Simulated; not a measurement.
# LiB2: a trial structure relaxed, part 4 of 4

Aim: relax LiB2 from this start, VNi2 type (Immm, No. 71), and see where it ends.

DFT PBE, scalar-relativistic, plane waves, PAW.

### 5 Relaxing cell and atoms (candidate A)

input.yaml reads:

```yaml
crystal:
  lattice:
    - [-0.8901166336, 1.369003387, 4.5544588856]
    - [0.8901166336, -1.369003387, 4.5544588856]
    - [0.8901166336, 1.369003387, -4.5544588856]
  atoms:
    - { symbol: Li, position: [0.0, 0.0, 0.0] }
    - { symbol: B, position: [0.301329979, 0.301329979, 0.0] }
    - { symbol: B, position: [0.698670021, 0.698670021, 0.0] }
basis:
  ecutwfc: 420
kpoints:
  mp_grid: { grid: [30, 30, 30] }
hamiltonian:
  xc: pbe
scf:
  occupations: { method: gaussian, width: 0.1 }
output:
  forces: true
  stress: true
  eigenvalues: true
relax:
  adjacent_minimum: "off"
  f_tol: 0.01
  max_steps: 80
  cell: { stress_tol: 0.05 }
```

Run with:

```console
dft run input.yaml --threads 1 --pin off --max-ram 2560MiB --backend cpu --events-out ev --progress --plain --runs-dir out
```

The program printed:

```text
Warning: RAYON_NUM_THREADS=1 ignored (pool sized by the plan → 1); use --threads N
basis.fft_grid_basis auto: the FFT boxes are laid along the combinations [[1, 0, 1], [0, 1, 1], [0, 0, 1]] of the cell's own vectors, 2.738, 1.780 and 4.838 Å long. The dense box has 20×15×36 points. Along the cell's own vectors, as sized, it would have 36×36×36, 4.32 times as many. Of the 8 symmetry operations that the crystal satisfies within crystal.symmetry.tolerance (time reversal apart; of a slab, those that keep its plane) the dense box along the cell's own vectors carries 8, and the one as laid loses 6 of those. basis.fft_grid_basis: typed keeps the cell's own vectors: state it where this run's energies or levels are differenced outside the engine with another run's, or held beside a run that keeps those vectors.
Engine: dft, x86_64-unknown-linux-gnu
Pseudopotentials: kind: paw
Pseudopotential: Li, paw, valence charge 3, recommended cutoff 420 eV (normal), Li.paw
Pseudopotential: B, paw, valence charge 3, recommended cutoff 420 eV (normal), B.paw
Functional definition: PBE
  parameter kappa = 0.804
  parameter beta = 0.06672455060314922
  exchange = pbe_x(kappa = kappa, mu = beta*pi^2/3)
  correlation = pbe_c(beta = beta)
Crystal: 3 atoms, lattice volume = 22.200 Å³
Basis set: ecut = 420 eV, 425 PW (Γ), FFT grids on a1+a3, a2+a3, a3, exchange–correlation on 40×30×72 points (8 copies of the dense FFT grid, shifted against one another)
Bands: 9, of which v1, the nominal top of the filled ones, is band 5 counted from 1 (4 counted from 0)
Symmetry: 8 space group operations
Space group: Immm (ITA 71), of the structure as read, at distance tolerance 2.8e-5 Å
k-points: 3736 of 27000
Non-local potential: Li, projectors of the file, l = 0: 3, l = 1: 2, l = 2: 1
Non-local potential: B, projectors of the file, l = 0: 2, l = 1: 2, l = 2: 1
PAW form: soft (Blöchl's): semilocal exchange-correlation on the pseudo side does not see the compensation charge
PAW one-centre angular grid: Li, 110 points (default); XC on 64 Gauss nodes
PAW one-centre angular grid: B, 110 points (default); XC on 64 Gauss nodes
Initial density: superposition of atomic densities (neutral atoms: chi_scale 0, normalization atom), corrected by the library's trained network
Initial wavefunctions: pseudopotential atomic-orbital guess
Functional: x = pbe(κ = 0.804, μ = 0.2195149727645171), c = pbe(β = 0.06672455060314922)
SCF iter   1: F=—  HF=-515.276165 eV  |F-HF|=—  |Δ(HF+E_count)|=         —  Δρ=1.30e-2  dr2=8.57e-2  ethr=1.77e-3  ⟨swp⟩=4.9  Hψ=201049  notcnv=0
preconditioner: auto → none  [metal: Δε(μ)=0.001 eV  Ē_g=13.096 eV  σ=0.100 eV  W_gap=0.01  n_scr=2 (ndim 8)  ℏωp=20.9 eV  f_vac=0.000  D(μ)=0.34/eV (n_scr^D=2)  sad-step TF]
SCF iter   2: F=—  HF=-515.264905 eV  |F-HF|=—  |Δ(HF+E_count)|=   1.13e-2  Δρ=8.68e-3  dr2=4.70e-2  ethr=9.52e-4  ⟨swp⟩=1.0  Hψ=63512  notcnv=0
SCF iter   3: F=—  HF=-515.250612 eV  |F-HF|=—  |Δ(HF+E_count)|=   1.43e-2  Δρ=9.72e-4  dr2=1.17e-4  ethr=5.22e-4  ⟨swp⟩=2.2  Hψ=54570  notcnv=0  defer=14
SCF iter   4: F=—  HF=-515.250627 eV  |F-HF|=—  |Δ(HF+E_count)|=   1.53e-5  Δρ=1.48e-4  dr2=3.15e-6  ethr=1.30e-6  ⟨swp⟩=2.1  Hψ=61363  notcnv=0  defer=358
SCF iter   5: F=—  HF=-515.250623 eV  |F-HF|=—  |Δ(HF+E_count)|=   4.13e-6  Δρ=1.42e-5  dr2=2.35e-8  ethr=3.50e-8  ⟨swp⟩=2.2  Hψ=46125  notcnv=0  defer=923
SCF iter   6: F=-515.250623 eV  HF=-515.250623 eV  |F-HF|=3.90e-11  |Δ(HF+E_count)|=   2.28e-8  Δρ=6.02e-7  dr2=6.64e-11  ethr=2.61e-10  ⟨swp⟩=3.4  Hψ=124204  notcnv=0
the search or the solves at the SCF's close seem to have found levels that the self-consistency loop had missed (the run counts 1). By its estimate they hold under 1e-12 electrons; where the run keeps them, the occupations were computed again with them
SCF 1 converged in 6 iterations: F = -515.250623 eV  dr2 = 6.64e-11
relax step   1: F+E_penalty+E_count = -515.25062338 eV  Δ(F+E_penalty+E_count) = +0.000e0 eV  max|allowed force component| = 3.745e-2 eV/Å  Δτ_max = 0.0000 Å  P = +0.079 GPa  Ω = 22.200 Å³  (6 SCF iters, dr2 threshold 1.00e-7 eV, accepted)
Crystal: 3 atoms, lattice volume = 22.262 Å³
Initial density: handed on by an earlier stage of this run
Initial wavefunctions: those handed on with the density
iter 1 solved again at ethr=3.47e-7 eV; its pass at ethr=3.10e-3 eV (dr2=3.12e-5 eV) is discarded
SCF iter   1: F=—  HF=-515.251243 eV  |F-HF|=—  |Δ(HF+E_count)|=         —  Δρ=4.35e-4  dr2=3.69e-5  ethr=3.47e-7  ⟨swp⟩=2.0  Hψ=254314  notcnv=0
preconditioner: auto → none  [metal: Δε(μ)=0.002 eV  Ē_g=13.155 eV  σ=0.100 eV  W_gap=0.01  n_scr=2 (ndim 8)  ℏωp=20.8 eV  f_vac=0.000  D(μ)=0.38/eV (n_scr^D=2)]
SCF iter   2: F=—  HF=-515.251228 eV  |F-HF|=—  |Δ(HF+E_count)|=   1.52e-5  Δρ=1.90e-4  dr2=4.50e-6  ethr=3.47e-7  ⟨swp⟩=1.4  Hψ=37037  notcnv=0
iter 3 did not close the SCF: its close was put off for the readings that it lacked (scf_convergence_deferred on its scf_iter line)
SCF iter   3: F=-515.251227 eV  HF=-515.251227 eV  |F-HF|=1.49e-9  |Δ(HF+E_count)|=   9.44e-7  Δρ=2.69e-5  dr2=7.55e-8  ethr=5.00e-8  ⟨swp⟩=1.3  Hψ=36899  notcnv=0
iter 4 did not close the SCF: its close was put off for the readings that it lacked (scf_convergence_deferred on its scf_iter line)
SCF iter   4: F=-515.251227 eV  HF=-515.251227 eV  |F-HF|=1.60e-10  |Δ(HF+E_count)|=   3.94e-9  Δρ=3.43e-6  dr2=2.16e-9  ethr=8.39e-10  ⟨swp⟩=2.0  Hψ=40994  notcnv=0
iter 5 did not close the SCF: its close was put off for the readings that it lacked (scf_convergence_deferred on its scf_iter line)
SCF iter   5: F=-515.251227 eV  HF=-515.251227 eV  |F-HF|=1.40e-11  |Δ(HF+E_count)|=  5.11e-10  Δρ=4.21e-7  dr2=2.50e-11  ethr=2.40e-11  ⟨swp⟩=2.2  Hψ=43007  notcnv=0
SCF iter   6: F=-515.251227 eV  HF=-515.251227 eV  |F-HF|=2.27e-13  |Δ(HF+E_count)|=  1.51e-11  Δρ=3.11e-8  dr2=2.66e-13  ethr=1.00e-12  ⟨swp⟩=1.0  Hψ=85190  notcnv=0
SCF 2 converged in 6 iterations: F = -515.251227 eV  dr2 = 2.66e-13
relax step   2: F+E_penalty+E_count = -515.25122662 eV  Δ(F+E_penalty+E_count) = -6.032e-4 eV  max|allowed force component| = 2.014e-2 eV/Å  Δτ_max = 0.0001 Å  P = -0.046 GPa  Ω = 22.262 Å³  energy of the carried Pulay correction = -8.544e-5 eV  (6 SCF iters, dr2 threshold 3.00e-7 eV, accepted)
Crystal: 3 atoms, lattice volume = 22.284 Å³
Basis set: ecut = 420 eV, 433 PW (Γ), FFT grids on a1+a3, a2+a3, a3, exchange–correlation on 40×30×72 points (8 copies of the dense FFT grid, shifted against one another)
iter 1 solved again at ethr=2.74e-7 eV; its pass at ethr=3.10e-3 eV (dr2=2.46e-5 eV) is discarded
SCF iter   1: F=—  HF=-515.251372 eV  |F-HF|=—  |Δ(HF+E_count)|=         —  Δρ=3.85e-4  dr2=2.79e-5  ethr=2.74e-7  ⟨swp⟩=2.7  Hψ=251408  notcnv=0
preconditioner: auto → none  [metal: Δε(μ)=0.007 eV  Ē_g=13.143 eV  σ=0.100 eV  W_gap=0.04  n_scr=2 (ndim 8)  ℏωp=20.8 eV  f_vac=0.000  D(μ)=0.37/eV (n_scr^D=2)]
SCF iter   2: F=—  HF=-515.251359 eV  |F-HF|=—  |Δ(HF+E_count)|=   1.34e-5  Δρ=1.62e-4  dr2=3.82e-6  ethr=2.74e-7  ⟨swp⟩=1.1  Hψ=34606  notcnv=0
iter 3 did not close the SCF: its close was put off for the readings that it lacked (scf_convergence_deferred on its scf_iter line)
SCF iter   3: F=-515.251358 eV  HF=-515.251358 eV  |F-HF|=2.67e-10  |Δ(HF+E_count)|=   1.06e-6  Δρ=1.46e-5  dr2=2.00e-8  ethr=4.24e-8  ⟨swp⟩=1.3  Hψ=35794  notcnv=0
iter 4 did not close the SCF: its close was put off for the readings that it lacked (scf_convergence_deferred on its scf_iter line)
SCF iter   4: F=-515.251358 eV  HF=-515.251358 eV  |F-HF|=5.37e-10  |Δ(HF+E_count)|=   2.08e-9  Δρ=1.86e-6  dr2=9.67e-10  ethr=2.22e-10  ⟨swp⟩=2.3  Hψ=46101  notcnv=0
iter 5 did not close the SCF: its close was put off for the readings that it lacked (scf_convergence_deferred on its scf_iter line)
SCF iter   5: F=-515.251358 eV  HF=-515.251358 eV  |F-HF|=4.55e-12  |Δ(HF+E_count)|=  1.07e-10  Δρ=3.15e-7  dr2=1.04e-11  ethr=1.07e-11  ⟨swp⟩=2.0  Hψ=40507  notcnv=0
SCF iter   6: F=-515.251358 eV  HF=-515.251358 eV  |F-HF|=0.00e0  |Δ(HF+E_count)|=  7.73e-12  Δρ=2.87e-8  dr2=1.57e-13  ethr=1.00e-12  ⟨swp⟩=1.0  Hψ=82383  notcnv=0
SCF 3 converged in 6 iterations: F = -515.251358 eV  dr2 = 1.57e-13
relax step   3: F+E_penalty+E_count = -515.25135792 eV  Δ(F+E_penalty+E_count) = -1.313e-4 eV  max|allowed force component| = 4.197e-3 eV/Å  Δτ_max = 0.0006 Å  P = -0.104 GPa  Ω = 22.284 Å³  energy of the carried Pulay correction = -1.148e-4 eV  (6 SCF iters, dr2 threshold 3.00e-7 eV, accepted)
Crystal: 3 atoms, lattice volume = 22.268 Å³
iter 1 solved again at ethr=9.21e-9 eV; its pass at ethr=3.10e-3 eV (dr2=8.29e-7 eV) is discarded
SCF iter   1: F=—  HF=-515.251395 eV  |F-HF|=—  |Δ(HF+E_count)|=         —  Δρ=5.72e-5  dr2=7.83e-7  ethr=9.21e-9  ⟨swp⟩=2.2  Hψ=251742  notcnv=0
preconditioner: auto → none  [metal: Δε(μ)=0.007 eV  Ē_g=13.148 eV  σ=0.100 eV  W_gap=0.04  n_scr=2 (ndim 8)  ℏωp=20.8 eV  f_vac=0.000  D(μ)=0.37/eV (n_scr^D=2)]
SCF iter   2: F=—  HF=-515.251389 eV  |F-HF|=—  |Δ(HF+E_count)|=   6.33e-6  Δρ=2.38e-5  dr2=9.46e-8  ethr=8.70e-9  ⟨swp⟩=1.7  Hψ=39216  notcnv=0
iter 3 did not close the SCF: its close was put off for the readings that it lacked (scf_convergence_deferred on its scf_iter line)
SCF iter   3: F=-515.251389 eV  HF=-515.251389 eV  |F-HF|=8.01e-11  |Δ(HF+E_count)|=   2.38e-8  Δρ=4.51e-6  dr2=2.44e-9  ethr=1.05e-9  ⟨swp⟩=1.6  Hψ=40370  notcnv=0
iter 4 did not close the SCF: its close was put off for the readings that it lacked (scf_convergence_deferred on its scf_iter line)
SCF iter   4: F=-515.251389 eV  HF=-515.251389 eV  |F-HF|=1.90e-11  |Δ(HF+E_count)|=  1.41e-11  Δρ=5.91e-7  dr2=3.21e-11  ethr=2.71e-11  ⟨swp⟩=2.0  Hψ=42914  notcnv=0
iter 5 did not close the SCF: its close was put off for the readings that it lacked (scf_convergence_deferred on its scf_iter line)
SCF iter   5: F=-515.251389 eV  HF=-515.251389 eV  |F-HF|=1.14e-13  |Δ(HF+E_count)|=  2.21e-11  Δρ=2.33e-8  dr2=1.23e-13  ethr=1.00e-12  ⟨swp⟩=1.1  Hψ=34398  notcnv=0
SCF iter   6: F=-515.251389 eV  HF=-515.251389 eV  |F-HF|=0.00e0  |Δ(HF+E_count)|=  1.14e-13  Δρ=2.91e-9  dr2=1.37e-15  ethr=1.00e-12  ⟨swp⟩=1.0  Hψ=82192  notcnv=0
SCF 4 converged in 6 iterations: F = -515.251389 eV  dr2 = 1.37e-15
relax step   4: F+E_penalty+E_count = -515.25138870 eV  Δ(F+E_penalty+E_count) = -3.078e-5 eV  max|allowed force component| = 3.838e-4 eV/Å  Δτ_max = 0.0003 Å  P = +0.002 GPa  Ω = 22.268 Å³  energy of the carried Pulay correction = -9.334e-5 eV  (6 SCF iters, dr2 threshold 9.36e-8 eV, accepted)
Initial wavefunctions: pseudopotential atomic-orbital guess (no wavefunctions were taken with the density)
iter 1 solved again at ethr=2.63e-8 eV; its pass at ethr=3.10e-3 eV (dr2=2.36e-6 eV) is discarded
SCF iter   1: F=—  HF=-515.251482 eV  |F-HF|=—  |Δ(HF+E_count)|=         —  Δρ=2.80e-5  dr2=8.38e-9  ethr=2.63e-8  ⟨swp⟩=3.1  Hψ=300800  notcnv=0
SCF iter   2: F=—  HF=-515.251476 eV  |F-HF|=—  |Δ(HF+E_count)|=   5.59e-6  Δρ=1.41e-5  dr2=2.12e-9  ethr=9.31e-11  ⟨swp⟩=2.0  Hψ=50471  notcnv=0
SCF iter   3: F=—  HF=-515.251477 eV  |F-HF|=—  |Δ(HF+E_count)|=   1.57e-7  Δρ=4.70e-7  dr2=3.52e-11  ethr=2.36e-11  ⟨swp⟩=2.0  Hψ=47222  notcnv=0
iter 4 did not close the SCF: its close was put off for the readings that it lacked (scf_convergence_deferred on its scf_iter line)
SCF iter   4: F=-515.251477 eV  HF=-515.251477 eV  |F-HF|=6.82e-12  |Δ(HF+E_count)|=  5.66e-11  Δρ=1.40e-7  dr2=1.12e-12  ethr=1.00e-12  ⟨swp⟩=1.1  Hψ=34109  notcnv=0
iter 5 did not close the SCF: its close was put off for the readings that it lacked (scf_convergence_deferred on its scf_iter line)
SCF iter   5: F=-515.251477 eV  HF=-515.251477 eV  |F-HF|=1.02e-12  |Δ(HF+E_count)|=  6.37e-12  Δρ=4.49e-8  dr2=1.17e-13  ethr=1.00e-12  ⟨swp⟩=1.0  Hψ=33624  notcnv=0
iter 6 did not close the SCF: its close was put off for the readings that it lacked (scf_convergence_deferred on its scf_iter line)
SCF iter   6: F=-515.251477 eV  HF=-515.251477 eV  |F-HF|=1.14e-13  |Δ(HF+E_count)|=  6.82e-13  Δρ=2.45e-9  dr2=1.16e-15  ethr=1.00e-12  ⟨swp⟩=1.0  Hψ=33624  notcnv=0
iter 7 did not close the SCF: its close was put off for the readings that it lacked (scf_convergence_deferred on its scf_iter line)
SCF iter   7: F=-515.251477 eV  HF=-515.251477 eV  |F-HF|=1.14e-13  |Δ(HF+E_count)|=  1.14e-13  Δρ=3.17e-10  dr2=1.82e-17  ethr=1.00e-12  ⟨swp⟩=1.0  Hψ=33624  notcnv=0
SCF iter   8: F=-515.251477 eV  HF=-515.251477 eV  |F-HF|=1.14e-13  |Δ(HF+E_count)|=  1.14e-13  Δρ=1.41e-10  dr2=1.25e-18  ethr=1.00e-12  ⟨swp⟩=1.3  Hψ=83571  notcnv=0
SCF 5 converged in 8 iterations: F = -515.251477 eV  dr2 = 1.25e-18
relax step   5: F+E_penalty+E_count = -515.25147659 eV  Δ(F+E_penalty+E_count) = -8.789e-5 eV  max|allowed force component| = 2.617e-4 eV/Å  Δτ_max = 0.0000 Å  P = +0.006 GPa  Ω = 22.268 Å³  stress off target by 3.11e-2 GPa  SCF on the basis re-selected at this cell (its energy is not comparable with the rows above)  (8 SCF iters)
basis re-selected at this cell: Δ(F+E_penalty+E_count) = -8.789e-5 eV, ΔP = +0.004 GPa vs the last step (what re-selecting the basis moved, of the pressure what is left beyond the Pulay correction that the steps carried, after the strain that the cell walked since its last selection, with what the two solves' SCF thresholds leave and, on support functions, any second-order correction that the steps lacked; it is no measure of the basis error at this ecutwfc). This SCF's stress stands 3.11e-2 GPa from its target on what of the cell is left free (relax.cell.stress_tol is 5.00e-2 GPa) and its largest allowed force component is 2.62e-4 eV/Å (relax.f_tol is 1.00e-2 eV/Å): within both
SCF converged after 8 iterations
Free energy (F): -515.251477 eV
Harris-Foulkes:  -515.251477 eV  (|F-HF|=1.14e-13)
Internal energy: -515.249616 eV  (E = F + TS)
E sigma→0 (E₀):  -515.250546 eV
Entropy (-TS):   -0.001861 eV (-0.620 meV/atom)
Fermi energy:    9.328441 eV
--- Per-component energies (eV) ---
  E_band       = -60.024274
  E_kinetic    = 122.252744
  E_local      = -140.457194  (includes V_loc(G=0)·N_el)
  E_nonlocal   = -11.412449
  E_hartree    = 39.431130
  E_xc         = -75.861189
  E_vxc        = -91.349425  (∫ρ·V_xc dr)
  E_paw        = -178.116529  (= ΣΔE_a)
  E_vpaw       = -17.920215  (= ΣTr[D̂ρ^β])
  E_aug_tail   = 0.000007  (compensation charges beyond the density's cutoff)
  E_ewald      = -271.086134
  E_smearing   = -0.001861  (= −TS)
  E_closure    = 0.000000  (closes the sum)
  Σ components = -515.251477   (vs F -515.251477, Δ=0.00e0)
--- Forces (eV/Å), atoms counted from 1 ---
  atom   1  Li     0.00000000     0.00000000    -0.00000000
  atom   2  B      0.00000000     0.00000000     0.00026169
  atom   3  B      0.00000000     0.00000000    -0.00026169
  max |Σ_I F_I| component: 5.42e-20 eV/Å
--- Stress (GPa, compression-positive) ---
        0.031087       0.000000       0.000000
        0.000000      -0.000389       0.000000
        0.000000       0.000000      -0.011287
  P = ⅓ Tr σ = 0.0065 GPa (0.065 kbar)
--- Band table (eV; the first three rows and the last of 3736) ---
  k-point 0: bands = ["-38.4543", "-6.9288", "0.8370", "5.1117", "5.5047", "13.7565", "14.9282", "18.4309", "20.9699"]
  k-point 1: bands = ["-38.4458", "-6.8729", "0.8988", "5.1504", "5.4327", "13.9032", "14.8644", "18.4555", "20.9608"]
  k-point 2: bands = ["-38.4209", "-6.7054", "1.0839", "5.2350", "5.2661", "14.3150", "14.6895", "18.5270", "20.9296"]
  k-point 3735: bands = ["-38.4542", "-6.9181", "0.2012", "5.4201", "7.2181", "13.5873", "14.5265", "16.5595", "19.4664"]
--- Relaxed structure (4 steps of the walk, 4 accepted, 1 SCFs on fresh bases) ---
  F+E_penalty+E_count = -515.25147659 eV   max|allowed force component| = 2.617e-4 eV/Å   (the final SCF, on the basis selected at the relaxed cell)
  cell:  # Å, volume = 22.2681 Å³
    - [-0.8873985056448518, 1.3709543405175753, 4.575949165811909]
    - [0.8873985056448518, -1.3709543405175753, 4.575949165811909]
    - [0.8873985056448518, 1.3709543405175753, -4.575949165811909]
  atoms:
    - { symbol: Li, position: [-1.4878306618287972e-21, -1.4878306618287987e-21, 1.463743162211538e-36] }
    - { symbol: B, position: [0.3014229189177349, 0.3014229189177349, 3.586661062128536e-19] }
    - { symbol: B, position: [0.6985770810822651, 0.6985770810822651, 7.743010040618102e-19] }
```

Run time: 2.3 min. Hardware: 1 thread of Intel Xeon 6975P-C (Granite Rapids), shared host; peak memory 1.2 GiB.

Relaxation path:

| step | energy from step 1 (eV/cell) | largest force component (eV/Å) | pressure (GPa) | volume (Å³) |
| --- | --- | --- | --- | --- |
| 1 | 0.0000 | 0.0374 | 0.08 | 22.20 |
| 2 | -0.0006 | 0.0201 | -0.05 | 22.26 |
| 3 | -0.0007 | 0.0042 | -0.10 | 22.28 |
| 4 | -0.0008 | 0.0004 | 0.00 | 22.27 |
| 5 | -0.0009 | 0.0003 | 0.01 | 22.27 |

Step 1 is the start. Step 5 repeats the geometry before it on a plane-wave basis chosen anew for that cell, so its energy need not be comparable with the rows above.

Lengths and angles in the start's conventional setting:

|  | before | after | change |
| --- | --- | --- | --- |
| a (Å) | 1.780 | 1.775 | -0.3 % |
| b (Å) | 2.738 | 2.742 | +0.1 % |
| c (Å) | 9.109 | 9.152 | +0.5 % |
| volume (Å³/atom) | 7.40 | 7.42 | +0.3 % |
| shortest distance (Å) | 1.780 | 1.775 | -0.3 % |
| space group (0.01 Å) | Immm | Immm | same |

The run keeps the 8 symmetry operations of the start, so it could not have lowered the symmetry.

### 6 What came out

What follows sums up all 4 parts.

Formation energies count from the elements, computed with the same settings in runs not shown here.

Rows marked E are candidates relaxed earlier by the same steps.

```
candidate                       start  space group at the end  atoms  volume (Å³/atom)  energy above the lowest (meV/atom)  gap on the mesh (eV)  formation energy (eV/atom)
       E1  Fe2P type (P-62m, No. 189)                   P-62m      9             14.20                                 0.0                  0.00                      +0.320
        A    VNi2 type (Immm, No. 71)                    Immm      3              7.42                               101.9                  0.00                      +0.422
```

**Reading.** The lowest is E1, in P-62m; A follows 102 meV/atom higher. The ranking holds among these candidates alone. The lowest formation energy here, +0.32 eV/atom, is positive, so the elements lie lower than the structures tried; another structure of the compound can lie lower.
